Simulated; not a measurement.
# CdH: one candidate of a structure search, part 3 of 4

The task: take a trial cell of CdH to zero force and stress, then test the end with a random kick.

DFT PBE, scalar-relativistic, plane waves, PAW.

### Step 6. Kicked and relaxed without symmetry

Atoms are moved at random (σ = 0.1 Å a coordinate) and the cell is strained at random (σ = 1.5 % a component).

Input file input.yaml:

```yaml
crystal:
  lattice:
    - [1.588262056, 2.7218528857, 0.0153558024]
    - [0.051068689, -0.007904089, 3.8238761219]
    - [4.6050640288, -2.6296578462, 0.0685712471]
  atoms:
    - { symbol: Cd, position: [0.3159327935, 0.490983362, 0.2444205353] }
    - { symbol: Cd, position: [0.752052235, 0.5127630617, 0.740210011] }
    - { symbol: H, position: [0.2177196439, -0.0032194762, 0.231082754] }
    - { symbol: H, position: [0.7142953276, -0.0005269475, 0.7842866997] }
basis:
  ecutwfc: 420
kpoints:
  mp_grid: { grid: [8, 6, 4] }
hamiltonian:
  xc: pbe
scf:
  occupations: { method: gaussian, width: 0.2 }
  lower_state_search: "off"
output:
  forces: true
  stress: true
  eigenvalues: true
relax:
  adjacent_minimum: "off"
  f_tol: 0.025
  max_steps: 60
  cell: { stress_tol: 0.25 }
```

Command:

```
> dft run input.yaml --threads 1 --pin off --max-ram 2560MiB --backend cpu --events-out ev --progress --plain --runs-dir out
```

The program printed:

```text
Warning: RAYON_NUM_THREADS=1 ignored (pool sized by the plan → 1); use --threads N
Engine: dft, aarch64-unknown-linux-gnu
Pseudopotentials: kind: paw
Pseudopotential: Cd, paw, valence charge 20, recommended cutoff 420 eV (normal), Cd.paw
Pseudopotential: H, paw, valence charge 1, recommended cutoff 420 eV (normal), H.paw
Functional definition: PBE
  parameter kappa = 0.804
  parameter beta = 0.06672455060314922
  exchange = pbe_x(kappa = kappa, mu = beta*pi^2/3)
  correlation = pbe_c(beta = beta)
Crystal: 4 atoms, lattice volume = 63.888 Å³
Basis set: ecut = 420 eV, 1251 PW (Γ), exchange–correlation on 48×54×72 points (8 copies of the dense FFT grid, shifted against one another)
Bands: 26, of which v1, the nominal top of the filled ones, is band 21 counted from 1 (20 counted from 0)
Symmetry: 1 space group operations
Space group: P1 (ITA 1), of the structure as read, at distance tolerance 4.0e-5 Å
k-points: 100 of 192 (time reversal used)
Non-local potential: Cd, projectors of the file, l = 0: 3, l = 1: 2, l = 2: 2, l = 3: 1
Non-local potential: H, projectors of the file, l = 0: 2, l = 1: 1
PAW form: soft (Blöchl's): semilocal exchange-correlation on the pseudo side does not see the compensation charge
PAW one-centre angular grid: Cd, 590 points (default); XC on 64 Gauss nodes
PAW one-centre angular grid: H, 110 points (default); XC on 64 Gauss nodes
Initial density: superposition of atomic densities (neutral atoms: chi_scale 0, normalization atom), corrected by the library's trained network
Initial wavefunctions: pseudopotential atomic-orbital guess
Functional: x = pbe(κ = 0.804, μ = 0.2195149727645171), c = pbe(β = 0.06672455060314922)
SCF iter   1: F=—  HF=-16539.216654 eV  |F-HF|=—  |Δ(HF+E_count)|=         —  Δρ=4.22e-3  dr2=1.11e-2  ethr=1.77e-3  ⟨swp⟩=5.1  Hψ=9988  notcnv=0
preconditioner: auto → LDOS  [metal: Δε(μ)=0.036 eV  Ē_g=12.420 eV  σ=0.200 eV  W_gap=0.10  n_scr=16 (ndim 8)  ℏωp=23.7 eV  f_vac=0.067  D(μ)=1.36/eV (n_scr^D=4)  β→1.0]
SCF iter   2: F=—  HF=-16539.218539 eV  |F-HF|=—  |Δ(HF+E_count)|=   1.89e-3  Δρ=3.77e-3  dr2=6.71e-3  ethr=2.63e-5  ⟨swp⟩=2.5  Hψ=5287  notcnv=0
SCF iter   3: F=—  HF=-16539.216619 eV  |F-HF|=—  |Δ(HF+E_count)|=   1.92e-3  Δρ=1.33e-3  dr2=8.79e-4  ethr=1.60e-5  ⟨swp⟩=2.0  Hψ=4475  notcnv=0
SCF iter   4: F=—  HF=-16539.216448 eV  |F-HF|=—  |Δ(HF+E_count)|=   1.71e-4  Δρ=2.78e-4  dr2=5.63e-5  ethr=2.09e-6  ⟨swp⟩=2.1  Hψ=3839  notcnv=0
SCF iter   5: F=—  HF=-16539.216458 eV  |F-HF|=—  |Δ(HF+E_count)|=   1.04e-5  Δρ=7.17e-5  dr2=3.58e-6  ethr=1.34e-7  ⟨swp⟩=2.0  Hψ=3874  notcnv=0
SCF iter   6: F=—  HF=-16539.216458 eV  |F-HF|=—  |Δ(HF+E_count)|=   4.62e-7  Δρ=1.51e-5  dr2=1.48e-7  ethr=8.53e-9  ⟨swp⟩=2.0  Hψ=3877  notcnv=0
SCF iter   7: F=-16539.216458 eV  HF=-16539.216458 eV  |F-HF|=3.59e-8  |Δ(HF+E_count)|=   1.10e-7  Δρ=9.59e-6  dr2=4.67e-8  ethr=2.38e-10  ⟨swp⟩=5.9  Hψ=10001  notcnv=0
SCF 1 converged in 7 iterations: F = -16539.216458 eV  dr2 = 4.67e-8
relax step   1: F+E_penalty+E_count = -16539.21645772 eV  Δ(F+E_penalty+E_count) = +0.000e0 eV  max|allowed force component| = 3.392e-1 eV/Å  Δτ_max = 0.0000 Å  P = -1.507 GPa  Ω = 63.888 Å³  (7 SCF iters, dr2 threshold 1.00e-7 eV, accepted)
Crystal: 4 atoms, lattice volume = 62.761 Å³
Basis set: ecut = 420 eV, 1225 PW (Γ), exchange–correlation on 48×54×72 points (8 copies of the dense FFT grid, shifted against one another)
Initial density: handed on by an earlier stage of this run
Initial wavefunctions: those handed on with the density
iter 1 solved again at ethr=1.11e-4 eV; its pass at ethr=3.10e-3 eV (dr2=4.65e-2 eV) is discarded
SCF iter   1: F=—  HF=-16539.332291 eV  |F-HF|=—  |Δ(HF+E_count)|=         —  Δρ=1.09e-2  dr2=4.68e-2  ethr=1.11e-4  ⟨swp⟩=1.0  Hψ=13147  notcnv=0
preconditioner: auto → LDOS  [metal: Δε(μ)=0.056 eV  Ē_g=12.572 eV  σ=0.200 eV  W_gap=0.16  n_scr=16 (ndim 8)  ℏωp=23.9 eV  f_vac=0.047  D(μ)=1.25/eV (n_scr^D=4)  β→1.0]
SCF iter   2: F=—  HF=-16539.328193 eV  |F-HF|=—  |Δ(HF+E_count)|=   4.10e-3  Δρ=7.17e-3  dr2=2.53e-2  ethr=1.11e-4  ⟨swp⟩=2.3  Hψ=5005  notcnv=0
SCF iter   3: F=—  HF=-16539.319301 eV  |F-HF|=—  |Δ(HF+E_count)|=   8.89e-3  Δρ=1.74e-3  dr2=1.39e-3  ethr=6.03e-5  ⟨swp⟩=2.0  Hψ=4488  notcnv=0
SCF iter   4: F=—  HF=-16539.319012 eV  |F-HF|=—  |Δ(HF+E_count)|=   2.89e-4  Δρ=6.19e-4  dr2=1.90e-4  ethr=3.31e-6  ⟨swp⟩=2.0  Hψ=4994  notcnv=0
SCF iter   5: F=—  HF=-16539.318939 eV  |F-HF|=—  |Δ(HF+E_count)|=   7.30e-5  Δρ=1.08e-4  dr2=4.71e-6  ethr=4.52e-7  ⟨swp⟩=2.3  Hψ=4112  notcnv=0
SCF iter   6: F=-16539.318944 eV  HF=-16539.318944 eV  |F-HF|=2.27e-8  |Δ(HF+E_count)|=   4.88e-6  Δρ=2.46e-5  dr2=3.17e-7  ethr=9.52e-10  ⟨swp⟩=4.6  Hψ=12151  notcnv=0
SCF 2 converged in 6 iterations: F = -16539.318944 eV  dr2 = 3.17e-7
relax step   2: F+E_penalty+E_count = -16539.31894391 eV  Δ(F+E_penalty+E_count) = -1.025e-1 eV  max|allowed force component| = 1.397e-1 eV/Å  Δτ_max = 0.1934 Å  P = +0.132 GPa  Ω = 62.761 Å³  energy of the carried Pulay correction = +7.257e-4 eV  (6 SCF iters, dr2 threshold 4.00e-7 eV, accepted)
Crystal: 4 atoms, lattice volume = 62.756 Å³
Basis set: ecut = 420 eV, 1235 PW (Γ), exchange–correlation on 48×54×72 points (8 copies of the dense FFT grid, shifted against one another)
iter 1 solved again at ethr=6.42e-5 eV; its pass at ethr=3.10e-3 eV (dr2=2.69e-2 eV) is discarded
SCF iter   1: F=—  HF=-16539.333147 eV  |F-HF|=—  |Δ(HF+E_count)|=         —  Δρ=7.22e-3  dr2=2.76e-2  ethr=6.42e-5  ⟨swp⟩=1.0  Hψ=13297  notcnv=0
preconditioner: auto → LDOS  [metal: Δε(μ)=0.042 eV  Ē_g=12.616 eV  σ=0.200 eV  W_gap=0.12  n_scr=16 (ndim 8)  ℏωp=23.9 eV  f_vac=0.055  D(μ)=1.22/eV (n_scr^D=4)  β→1.0]
SCF iter   2: F=—  HF=-16539.330404 eV  |F-HF|=—  |Δ(HF+E_count)|=   2.74e-3  Δρ=5.03e-3  dr2=1.60e-2  ethr=6.42e-5  ⟨swp⟩=2.1  Hψ=4315  notcnv=0
SCF iter   3: F=—  HF=-16539.324416 eV  |F-HF|=—  |Δ(HF+E_count)|=   5.99e-3  Δρ=5.81e-4  dr2=1.27e-4  ethr=3.81e-5  ⟨swp⟩=2.0  Hψ=3906  notcnv=0
SCF iter   4: F=—  HF=-16539.324435 eV  |F-HF|=—  |Δ(HF+E_count)|=   1.93e-5  Δρ=2.15e-4  dr2=2.14e-5  ethr=3.01e-7  ⟨swp⟩=2.0  Hψ=4523  notcnv=0
SCF iter   5: F=—  HF=-16539.324431 eV  |F-HF|=—  |Δ(HF+E_count)|=   4.43e-6  Δρ=5.87e-5  dr2=1.46e-6  ethr=5.11e-8  ⟨swp⟩=2.1  Hψ=4302  notcnv=0
SCF iter   6: F=-16539.324432 eV  HF=-16539.324432 eV  |F-HF|=1.17e-7  |Δ(HF+E_count)|=   1.35e-6  Δρ=1.54e-5  dr2=1.05e-7  ethr=9.52e-10  ⟨swp⟩=5.8  Hψ=10785  notcnv=0
SCF 3 converged in 6 iterations: F = -16539.324432 eV  dr2 = 1.05e-7
relax step   3: F+E_penalty+E_count = -16539.32443217 eV  Δ(F+E_penalty+E_count) = -5.488e-3 eV  max|allowed force component| = 7.983e-2 eV/Å  Δτ_max = 0.0889 Å  P = +0.176 GPa  Ω = 62.756 Å³  energy of the carried Pulay correction = +7.285e-4 eV  (6 SCF iters, dr2 threshold 4.00e-7 eV, accepted)
Crystal: 4 atoms, lattice volume = 63.039 Å³
Basis set: ecut = 420 eV, 1243 PW (Γ), exchange–correlation on 48×54×72 points (8 copies of the dense FFT grid, shifted against one another)
iter 1 solved again at ethr=2.76e-5 eV; its pass at ethr=3.10e-3 eV (dr2=1.16e-2 eV) is discarded
SCF iter   1: F=—  HF=-16539.333324 eV  |F-HF|=—  |Δ(HF+E_count)|=         —  Δρ=4.65e-3  dr2=1.18e-2  ethr=2.76e-5  ⟨swp⟩=1.2  Hψ=12829  notcnv=0
preconditioner: auto → LDOS  [metal: Δε(μ)=0.008 eV  Ē_g=12.598 eV  σ=0.200 eV  W_gap=0.02  n_scr=16 (ndim 8)  ℏωp=23.8 eV  f_vac=0.053  D(μ)=1.32/eV (n_scr^D=4)  β→1.0]
SCF iter   2: F=—  HF=-16539.331725 eV  |F-HF|=—  |Δ(HF+E_count)|=   1.60e-3  Δρ=2.68e-3  dr2=4.69e-3  ethr=2.76e-5  ⟨swp⟩=2.0  Hψ=3911  notcnv=0
SCF iter   3: F=—  HF=-16539.330077 eV  |F-HF|=—  |Δ(HF+E_count)|=   1.65e-3  Δρ=4.77e-4  dr2=1.29e-4  ethr=1.12e-5  ⟨swp⟩=2.0  Hψ=3909  notcnv=0
SCF iter   4: F=—  HF=-16539.330033 eV  |F-HF|=—  |Δ(HF+E_count)|=   4.47e-5  Δρ=7.10e-5  dr2=2.98e-6  ethr=3.08e-7  ⟨swp⟩=2.0  Hψ=4482  notcnv=0
SCF iter   5: F=—  HF=-16539.330034 eV  |F-HF|=—  |Δ(HF+E_count)|=   1.36e-6  Δρ=4.70e-5  dr2=1.03e-6  ethr=9.48e-10  ⟨swp⟩=6.2  Hψ=11451  notcnv=0
SCF iter   6: F=-16539.330034 eV  HF=-16539.330034 eV  |F-HF|=2.20e-8  |Δ(HF+E_count)|=   1.30e-7  Δρ=8.25e-6  dr2=2.76e-8  ethr=9.48e-10  ⟨swp⟩=5.0  Hψ=10320  notcnv=0
SCF 4 converged in 6 iterations: F = -16539.330034 eV  dr2 = 2.76e-8
relax step   4: F+E_penalty+E_count = -16539.33003403 eV  Δ(F+E_penalty+E_count) = -5.602e-3 eV  max|allowed force component| = 5.615e-3 eV/Å  Δτ_max = 0.0686 Å  P = -0.045 GPa  Ω = 63.039 Å³  energy of the carried Pulay correction = +5.456e-4 eV  (6 SCF iters, dr2 threshold 3.98e-7 eV, accepted)
Basis set: ecut = 420 eV, 1243 PW (Γ), exchange–correlation on 48×50×72 points (8 copies of the dense FFT grid, shifted against one another)
Initial wavefunctions: pseudopotential atomic-orbital guess (no wavefunctions were taken with the density)
iter 1 solved again at ethr=8.06e-9 eV; its pass at ethr=3.10e-3 eV (dr2=3.38e-6 eV) is discarded
SCF iter   1: F=—  HF=-16539.329399 eV  |F-HF|=—  |Δ(HF+E_count)|=         —  Δρ=1.12e-4  dr2=7.27e-7  ethr=8.06e-9  ⟨swp⟩=3.3  Hψ=16889  notcnv=0
preconditioner: auto → LDOS  [metal: Δε(μ)=0.011 eV  Ē_g=12.595 eV  σ=0.200 eV  W_gap=0.03  n_scr=16 (ndim 8)  ℏωp=23.8 eV  f_vac=0.054  D(μ)=1.32/eV (n_scr^D=4)  β→1.0]
SCF iter   2: F=—  HF=-16539.329464 eV  |F-HF|=—  |Δ(HF+E_count)|=   6.44e-5  Δρ=1.50e-5  dr2=7.62e-8  ethr=1.73e-9  ⟨swp⟩=2.0  Hψ=4432  notcnv=0
SCF iter   3: F=—  HF=-16539.329464 eV  |F-HF|=—  |Δ(HF+E_count)|=  3.09e-10  Δρ=1.26e-5  dr2=7.11e-8  ethr=1.81e-10  ⟨swp⟩=2.0  Hψ=4704  notcnv=0
SCF iter   4: F=—  HF=-16539.329464 eV  |F-HF|=—  |Δ(HF+E_count)|=   1.98e-8  Δρ=4.66e-6  dr2=9.38e-9  ethr=1.69e-10  ⟨swp⟩=2.3  Hψ=3950  notcnv=0
SCF iter   5: F=-16539.329464 eV  HF=-16539.329464 eV  |F-HF|=5.46e-10  |Δ(HF+E_count)|=   3.07e-9  Δρ=1.19e-6  dr2=6.03e-10  ethr=2.38e-12  ⟨swp⟩=2.9  Hψ=9204  notcnv=0
SCF 5 converged in 5 iterations: F = -16539.329464 eV  dr2 = 6.03e-10
relax step   5: F+E_penalty+E_count = -16539.32946367 eV  Δ(F+E_penalty+E_count) = +5.704e-4 eV  max|allowed force component| = 5.637e-3 eV/Å  Δτ_max = 0.0000 Å  P = -0.049 GPa  Ω = 63.039 Å³  stress off target by 1.69e-1 GPa  SCF on the basis re-selected at this cell (its energy is not comparable with the rows above)  (5 SCF iters)
basis re-selected at this cell: Δ(F+E_penalty+E_count) = +5.704e-4 eV, ΔP = -0.004 GPa vs the last step (what re-selecting the basis moved, of the pressure what is left beyond the Pulay correction that the steps carried, after the strain that the cell walked since its last selection, with what the two solves' SCF thresholds leave and, on support functions, any second-order correction that the steps lacked; it is no measure of the basis error at this ecutwfc). The dense FFT grid was sized anew with the basis: this SCF ran on 24×25×36 points, the steps before it on 24×27×36, so part of this shift can come from that change (see relax.cell in the input reference). This SCF's stress stands 1.69e-1 GPa from its target on what of the cell is left free (relax.cell.stress_tol is 2.50e-1 GPa) and its largest allowed force component is 5.64e-3 eV/Å (relax.f_tol is 2.50e-2 eV/Å): within both
SCF converged after 5 iterations
Free energy (F): -16539.329464 eV
Harris-Foulkes:  -16539.329464 eV  (|F-HF|=5.46e-10)
Internal energy: -16539.303014 eV  (E = F + TS)
E sigma→0 (E₀):  -16539.316239 eV
Entropy (-TS):   -0.026449 eV (-6.612 meV/atom)
Fermi energy:    9.169670 eV
--- Per-component energies (eV) ---
  E_band       = -993.263824
  E_kinetic    = 1034.172277
  E_local      = -7218.435488  (includes V_loc(G=0)·N_el)
  E_nonlocal   = 66.149923
  E_hartree    = 3333.448298
  E_xc         = -371.180800
  E_vxc        = -466.176747  (∫ρ·V_xc dr)
  E_paw        = -8163.893233  (= ΣΔE_a)
  E_vpaw       = -1075.865687  (= ΣTr[D̂ρ^β])
  E_aug_tail   = -0.002152  (compensation charges beyond the density's cutoff)
  E_ewald      = -5219.561839
  E_smearing   = -0.026449  (= −TS)
  E_closure    = -0.000000  (closes the sum)
  Σ components = -16539.329464   (vs F -16539.329464, Δ=0.00e0)
--- Forces (eV/Å), atoms counted from 1 ---
  atom   1  Cd     0.00062057     0.00049059    -0.00563733
  atom   2  Cd    -0.00062056    -0.00043689     0.00260974
  atom   3  H      0.00435912    -0.00217185    -0.00177773
  atom   4  H     -0.00435912     0.00211822     0.00480546
  max |Σ_I F_I| component: 1.33e-7 eV/Å
--- Stress (GPa, compression-positive) ---
       -0.004838      -0.050652      -0.051824
       -0.050652       0.009052       0.016836
       -0.051824       0.016836      -0.152161
  P = ⅓ Tr σ = -0.0493 GPa (-0.493 kbar)
--- Band table (eV; the first three rows and the last of 100) ---
  k-point 0: bands = ["-93.7346", "-93.7324", "-54.8065", "-54.7757", "-54.7743", "-54.7687", "-54.7656", "-54.7650", "-0.8457", "-0.5000", "-0.1218", "0.1471", "0.2535", "0.3433", "0.6148", "0.7397", "0.7590", "1.0262", "1.0324", "5.9676", "8.1597", "12.8114", "13.0591", "16.0442", "16.6759", "17.6272"]
  k-point 1: bands = ["-93.7343", "-93.7327", "-54.8020", "-54.7802", "-54.7729", "-54.7683", "-54.7664", "-54.7660", "-0.7931", "-0.5449", "-0.0568", "0.2649", "0.2893", "0.3214", "0.6329", "0.6782", "0.7212", "0.8862", "1.3975", "4.3349", "10.1358", "12.7970", "13.5022", "15.8557", "16.4665", "17.1623"]
  k-point 2: bands = ["-93.7335", "-93.7335", "-54.7912", "-54.7911", "-54.7697", "-54.7696", "-54.7672", "-54.7672", "-0.6682", "-0.6650", "0.1155", "0.1167", "0.4931", "0.4936", "0.5645", "0.5661", "0.6768", "0.6771", "2.5190", "2.5432", "12.2364", "12.3178", "14.7327", "14.7391", "16.4751", "16.5521"]
  k-point 99: bands = ["-93.7329", "-93.7328", "-54.7981", "-54.7966", "-54.7759", "-54.7751", "-54.7686", "-54.7686", "-0.2374", "-0.2307", "0.0831", "0.0857", "0.5846", "0.5885", "0.6711", "0.6711", "0.9870", "0.9894", "5.4789", "5.4948", "9.4134", "9.4285", "9.8420", "9.8867", "14.1860", "14.2058"]
--- Relaxed structure (4 steps of the walk, 4 accepted, 1 SCFs on fresh bases) ---
  F+E_penalty+E_count = -16539.32946367 eV   max|allowed force component| = 5.637e-3 eV/Å   (the final SCF, on the basis selected at the relaxed cell)
  cell:  # Å, volume = 63.0385 Å³
    - [1.6056627455715315, 2.7722229210551803, 0.001527291867289348]
    - [0.010153327462168071, -0.0027049519961995262, 3.722612778955119]
    - [4.582021426698517, -2.6354775314441263, 0.014201596522427723]
  atoms:
    - { symbol: Cd, position: [0.24894265057634862, 0.5020212968745362, 0.250075844406477] }
    - { symbol: Cd, position: [0.751046055507559, 0.4980276847303238, 0.7499269778119134] }
    - { symbol: H, position: [0.2465385624771891, 0.0018199253447663763, 0.24746568731484983] }
    - { symbol: H, position: [0.7534727314389035, -0.001868906949626547, 0.7525314904667598] }
```

It took 1.8 min on 1 thread of Arm Neoverse V1, shared host; peak memory 0.43 GiB.

The steps of the relaxation:

```csv
step,E - E(step 1) (eV/cell),largest force component (eV/Å),pressure (GPa),volume (Å³)
1,0.0000,0.3392,-1.51,63.89
2,-0.1025,0.1397,0.13,62.76
3,-0.1080,0.0798,0.18,62.76
4,-0.1136,0.0056,-0.05,63.04
5,-0.1130,0.0056,-0.05,63.04
```

Step 1 is the start. Step 5 repeats the geometry before it on a plane-wave basis chosen anew for that cell, so its energy need not be comparable with the rows above.

|  | before | after | change |
| --- | --- | --- | --- |
| a (Å) | 3.151 | 3.204 | +1.7 % |
| b (Å) | 3.824 | 3.723 | -2.7 % |
| c (Å) | 5.303 | 5.286 | -0.3 % |
| α (°) | 88.54 | 89.69 | +1.3 % |
| β (°) | 89.46 | 89.83 | +0.4 % |
| γ (°) | 89.44 | 89.93 | +0.6 % |
| volume (Å³/atom) | 15.97 | 15.76 | -1.3 % |
| shortest distance (Å) | 1.884 | 1.861 | -1.3 % |
| space group (0.01 Å) | P1 | P-1 | changed |

Change from the reference: -3.3 meV/atom, +0.8 % in volume. At a tolerance of 0.1 Å, which suits this loose relaxation, its space group is Cmmm. The end is relaxed again on a finer mesh, to see whether the gain is real. In a metal a coarse mesh leaves noise of tens of meV/atom between unlike cells.

### Step 7. The kicked end on a coarse mesh

The end of the kicked run is made exact in the group found at a tolerance of 0.05 Å and reduced to its primitive cell.

Input file input.yaml:

```yaml
crystal:
  lattice:
    - [1.6018251394, -2.6429559143, 0.0]
    - [1.6018251394, 2.6429559143, 0.0]
    - [0.0, 0.0, 3.7226276081]
  atoms:
    - { symbol: Cd, position: [0.0, 0.0, 0.5] }
    - { symbol: H, position: [0.0, 0.0, 0.0] }
basis:
  ecutwfc: 420
kpoints:
  mp_grid: { grid: [6, 6, 6] }
hamiltonian:
  xc: pbe
scf:
  occupations: { method: gaussian, width: 0.1 }
  lower_state_search: "off"
output:
  forces: true
  stress: true
  eigenvalues: true
```

Command:

```
> dft run input.yaml --threads 1 --pin off --max-ram 2560MiB --backend cpu --events-out ev --progress --plain --runs-dir out
```

The program printed, cut to the lines that bear on the results:

```text
[...]
SCF converged after 6 iterations
Free energy (F): -8269.633154 eV
[...]
E sigma→0 (E₀):  -8269.631307 eV
Entropy (-TS):   -0.003694 eV (-1.847 meV/atom)
Fermi energy:    9.275939 eV
[...]
--- Forces (eV/Å), atoms counted from 1 ---
  atom   1  Cd    -0.00000000     0.00000000     0.00000000
  atom   2  H     -0.00000000     0.00000000     0.00000000
[...]
--- Stress (GPa, compression-positive) ---
       -0.953722      -0.000000      -0.000000
       -0.000000       0.249897      -0.000000
       -0.000000      -0.000000       2.012786
  P = ⅓ Tr σ = 0.4363 GPa (4.363 kbar)
--- Band table (eV; the first three rows and the last of 52) ---
  k-point 0: bands = ["-93.7048", "-54.7441", "-54.7376", "-54.7364", "-0.8321", "0.1838", "0.3786", "0.7629", "0.7915", "1.0475", "12.8130", "13.0655", "21.6134", "21.8197", "22.0393"]
[...]
```

Wall time 2.2 s (1 thread of Arm Neoverse V1, shared host); peak memory 0.28 GiB.

From the probe: pressure 0.4 GPa, largest force 0.00 eV/Å, gap on this mesh none (metal). The coarse relaxation is skipped.

(Part 3 of 4 ends here.)
